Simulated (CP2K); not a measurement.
# CH7ClSSi2 (SMILES C[SiH2]S[SiH2]Cl): GFN2-xTB

Aim: the energy difference between two shapes of CH7ClSSi2 at GFN2-xTB, from 2 runs. 

Program for the calculation: CP2K 2026.2.

3 further runs of the same task are left out: 1 that didn't finish, 2 set aside as unsound or not needed.

## 1. Starting point

CH7ClSSi2 has 12 atoms, charge 0, and is taken as a singlet. SMILES: `C[SiH2]S[SiH2]Cl`. Geometry: a rough force-field guess. This is one conformer, not always the lowest.

Bond lengths: C1–Si2 1.844 Å, Si2–S3 2.115 Å, S3–Si4 2.049 Å, Si4–Cl5 2.090 Å, C1–H6 1.068 Å, C1–H7 1.147 Å, C1–H8 1.070 Å, Si2–H9 1.442 Å, Si2–H10 1.488 Å, Si4–H11 1.452 Å, Si4–H12 1.492 Å. Some angles: C1–Si2–S3 107.5°, Si2–S3–Si4 97.8°, S3–Si4–Cl5 110.2°, C1–Si2–H9 110.3°, C1–Si2–H10 110.8°, S3–Si2–H9 108.9°, S3–Si2–H10 109.0°, Si2–C1–H6 114.1°, Si2–C1–H7 109.1°, Si2–C1–H8 115.0°.

## 2. Energy and gradient at GFN2-xTB

run.inp

```
&GLOBAL
   PROJECT_NAME run
   RUN_TYPE ENERGY_FORCE
   PRINT_LEVEL MEDIUM
&END

&FORCE_EVAL
   METHOD QUICKSTEP
   &DFT
      ! Quickstep
      &QS
         METHOD XTB
         EPS_DEFAULT 1.0E-10
         &XTB
            GFN_TYPE TBLITE
            &TBLITE
               METHOD GFN2
            &END
            CHECK_ATOMIC_CHARGES F
         &END
      &END
      &POISSON
         PERIODIC NONE
         POISSON_SOLVER ANALYTIC
      &END
      ! self-consistent field
      &SCF
         SCF_GUESS ATOMIC
         EPS_SCF 1.0E-06
         MAX_SCF 150
         ADDED_MOS 2
         &DIAGONALIZATION
            ALGORITHM STANDARD
         &END
         &MIXING
            METHOD DIRECT_P_MIXING
            ALPHA 0.4
         &END
         &SMEAR ON
            METHOD FERMI_DIRAC
            ELECTRONIC_TEMPERATURE [K] 300
         &END
      &END
      &PRINT
         &MOMENTS
            PERIODIC F
            REFERENCE COM
            MAX_MOMENT 1
         &END
         &MO ON
            ENERGIES T
            OCCUPATION_NUMBERS T
            NDIGITS 6
            &EACH
               QS_SCF 0
            &END
            ADD_LAST NUMERIC
         &END
         &HIRSHFELD OFF
         &END
      &END
   &END
   &SUBSYS
      &CELL
         ABC 11.6 14.8 11.4
         PERIODIC NONE
      &END
      &COORD
         UNIT bohr
         C      1.6765650     3.9691808     1.1822127
         Si    -0.2328143     1.3269657    -0.0466762
         S      1.9010645    -2.0197393     0.4176295
         Si    -0.6818132    -4.4962254    -1.0603253
         Cl    -3.5130009    -5.2592968     1.5858582
         H      3.3801531     4.3019615     0.1540127
         H      0.5739098     5.8175219     0.9325798
         H      2.0832341     3.8797967     3.1607559
         H     -0.7479536     1.6854467    -2.6987179
         H     -2.6397584     1.0835690     1.3874369
         H      0.3743547    -6.9589165    -1.6531324
         H     -2.0282430    -3.4343883    -3.2975721
      &END
      &TOPOLOGY
         &CENTER_COORDINATES
         &END
      &END
   &END
   &PRINT
      &FORCES ON
      &END
   &END
&END
```

On the command line:

```
OMP_NUM_THREADS=1 cp2k.psmp run.inp > run.out
```

The program printed:

```text
CP2K| version string:                                       CP2K version 2026.2
[...]
 GLOBAL| Method name                                                        CP2K
[...]
 GLOBAL| Run type                                                   ENERGY_FORCE
[...]
                             - Atoms:                                         12
[...]
                             - Spherical basis functions:                     47
[...]
 Number of electrons:                                                         32
[...]
  *** SCF run converged in    21 steps ***
[...]
  Fermi energy:                                                -0.24979803137399
[...]
 TB_DIPOLE| Moment [Debye]          0.46092850       2.14837387      -1.96755090
 TB_DIPOLE| Derivative [a.u.]       0.00000000       0.00000000       0.00000000
[...]
 ENERGY| Total FORCE_EVAL ( QS ) energy [hartree]            -17.051047429833371
 FORCES| Atomic forces [hartree/bohr]
 FORCES|   Atom     x               y               z               |f|
 FORCES|      1 -1.69792472E-02  4.63327586E-02 -1.05320235E-03   4.93571534E-02
 FORCES|      2 -2.45793950E-02  5.44762169E-03  6.48551412E-03   2.59977910E-02
 FORCES|      3  2.94879186E-02  4.15689952E-03  1.05496556E-02   3.15929168E-02
 FORCES|      4 -4.31928755E-02 -2.73846996E-02 -1.08878420E-02   5.22885396E-02
 FORCES|      5  1.08099111E-02  3.97736759E-03 -1.03710463E-02   1.54994268E-02
 FORCES|      6  1.23571224E-02 -2.90270086E-03 -4.34246971E-03   1.34157068E-02
 FORCES|      7  1.12554048E-02 -2.48784755E-02  3.23522759E-03   2.74970795E-02
 FORCES|      8  4.04788388E-03 -4.06089489E-03  8.89416298E-03   1.05821721E-02
 FORCES|      9 -1.56700892E-03 -7.77741964E-04 -8.24090615E-03   8.42454353E-03
 FORCES|     10  7.41736781E-03 -1.53203336E-04 -4.72644481E-03   8.79659577E-03
 FORCES|     11  4.17692626E-03  3.43952296E-03  1.27116940E-03   5.55813843E-03
 FORCES|     12  6.76599182E-03 -3.19645424E-03  9.18618154E-03   1.18482866E-02
 FORCES| Sum    -1.31838984E-16 -8.15320034E-17 -1.43982049E-16
[...]
```

Run time: 0.32 s. Hardware: 1 thread of Arm Neoverse V1, shared host.

## 3. The distorted shape

molecule.inp

```
&GLOBAL
    PROJECT molecule
    RUN_TYPE ENERGY_FORCE
    PRINT_LEVEL MEDIUM
&END GLOBAL

&FORCE_EVAL
    METHOD Quickstep
    &DFT
        ! Quickstep
        &QS
            METHOD XTB
            EPS_DEFAULT 1.0E-10
            &XTB
                GFN_TYPE TBLITE
                &TBLITE
                    METHOD GFN2
                &END TBLITE
                CHECK_ATOMIC_CHARGES F
            &END XTB
        &END QS
        &POISSON
            PERIODIC NONE
            POISSON_SOLVER ANALYTIC
        &END POISSON
        ! SCF settings
        &SCF
            SCF_GUESS ATOMIC
            EPS_SCF 1.0E-06
            MAX_SCF 150
            ADDED_MOS 2
            &DIAGONALIZATION
                ALGORITHM STANDARD
            &END DIAGONALIZATION
            &MIXING
                METHOD DIRECT_P_MIXING
                ALPHA 0.4
            &END MIXING
            &SMEAR ON
                METHOD FERMI_DIRAC
                ELECTRONIC_TEMPERATURE [K] 300
            &END SMEAR
        &END SCF
        &PRINT
            &MOMENTS
                PERIODIC F
                REFERENCE COM
                MAX_MOMENT 1
            &END MOMENTS
            &MO ON
                ENERGIES T
                OCCUPATION_NUMBERS T
                NDIGITS 6
                &EACH
                    QS_SCF 0
                &END EACH
                ADD_LAST NUMERIC
            &END MO
            &HIRSHFELD OFF
            &END HIRSHFELD
        &END PRINT
    &END DFT
    &SUBSYS
        &CELL
            ABC 11.6 14.8 11.4
            PERIODIC NONE
        &END CELL
        &COORD
            UNIT bohr
            C      1.6850385     4.0301641     1.1033128
            Si    -0.1665945     1.3853450    -0.0259913
            S      1.8774750    -2.0339746     0.3880571
            Si    -0.7477741    -4.4569531    -1.0682905
            Cl    -3.4164245    -5.2421229     1.6335492
            H      3.3416726     4.3459978     0.1838307
            H      0.5719275     5.8156019     0.8911344
            H      2.0662795     3.9419215     3.0793597
            H     -0.7232946     1.7176911    -2.6324735
            H     -2.7428524     1.0828773     1.4442307
            H      0.4274617    -6.9491825    -1.6765121
            H     -2.0412897    -3.3876081    -3.3157683
        &END COORD
        &TOPOLOGY
            &CENTER_COORDINATES
            &END CENTER_COORDINATES
        &END TOPOLOGY
    &END SUBSYS
    ! extra output
    &PRINT
        &FORCES ON
        &END FORCES
    &END PRINT
&END FORCE_EVAL
```

On the command line:

```
OMP_NUM_THREADS=1 cp2k.psmp -i molecule.inp > molecule.out 2>&1
```

The program printed:

```text
CP2K| version string:                                       CP2K version 2026.2
[...]
 GLOBAL| Method name                                                        CP2K
[...]
 GLOBAL| Run type                                                   ENERGY_FORCE
[...]
                             - Atoms:                                         12
[...]
                             - Spherical basis functions:                     47
[...]
 Number of electrons:                                                         32
[...]
  *** SCF run converged in    23 steps ***
[...]
  Fermi energy:                                                -0.24544969644190
[...]
 TB_DIPOLE| Moment [Debye]          0.22735239       2.11734939      -1.91923792
 TB_DIPOLE| Derivative [a.u.]       0.00000000       0.00000000       0.00000000
[...]
 ENERGY| Total FORCE_EVAL ( QS ) energy [hartree]            -17.044087674783871
 FORCES| Atomic forces [hartree/bohr]
 FORCES|   Atom     x               y               z               |f|
 FORCES|      1 -3.64489918E-02  4.15255102E-02  2.81865096E-02   6.20272225E-02
 FORCES|      2 -4.81647173E-02 -1.59870047E-02  1.44095926E-02   5.27547218E-02
 FORCES|      3  3.28993149E-02  1.04284128E-02  1.23733716E-02   3.66635655E-02
 FORCES|      4 -3.31025184E-02 -4.00090080E-02 -1.63723998E-02   5.44477081E-02
 FORCES|      5  4.98131782E-03  2.64151690E-03 -7.39314637E-03   9.29783588E-03
 FORCES|      6  4.73527823E-02  4.57012585E-03 -2.68480017E-02   5.46258843E-02
 FORCES|      7  5.46217846E-03 -1.35464252E-02 -6.89865906E-04   1.46224808E-02
 FORCES|      8  4.65988908E-03 -4.15081584E-03  1.51292204E-02   1.63657309E-02
 FORCES|      9 -4.15931260E-03  1.31630660E-04 -1.78232682E-02   1.83026254E-02
 FORCES|     10  2.40206700E-02  3.12879005E-03 -1.26889668E-02   2.73457820E-02
 FORCES|     11 -2.47229151E-03  1.44380318E-02  3.14864468E-03   1.49827551E-02
 FORCES|     12  4.97167904E-03 -3.17076448E-03  8.56830990E-03   1.04013112E-02
 FORCES| Sum     3.46944695E-18 -1.38777878E-16  4.33680869E-17
[...]
```

Run time: 0.32 s. Hardware: 1 thread of Arm Neoverse V1, shared host.

## 4. Results

Level: GFN2-xTB.

| quantity | value |
| --- | --- |
| first shape: total energy | -17.05105 Eh |
| first shape: dipole moment (from atomic charges alone) | 2.95 D |
| first shape: HOMO energy | -10.66 eV |
| first shape: LUMO energy | -5.92 eV |
| first shape: HOMO–LUMO gap | 4.75 eV |
| first shape: largest force on an atom | 2.689 eV/Å |
| distorted shape: total energy | -17.04409 Eh |
| distorted shape: dipole moment (from atomic charges alone) | 2.87 D |
| distorted shape: HOMO energy | -10.62 eV |
| distorted shape: LUMO energy | -5.80 eV |
| distorted shape: HOMO–LUMO gap | 4.82 eV |
| distorted shape: largest force on an atom | 3.190 eV/Å |
| energy change with the atoms displaced | 0.189 eV |

With the atoms displaced the energy rises by 0.19 eV (4.4 kcal/mol). The first shape isn't relaxed at this level, so the change isn't measured from a minimum. The largest force (first shape) is 2.69 eV/Å: the shape isn't a stationary point for this species at this level. The dipole (first shape) comes from point charges on the atoms alone, without atomic dipoles, so it is partial. The dipole (distorted shape) comes from point charges on the atoms alone, without atomic dipoles, so it is partial.
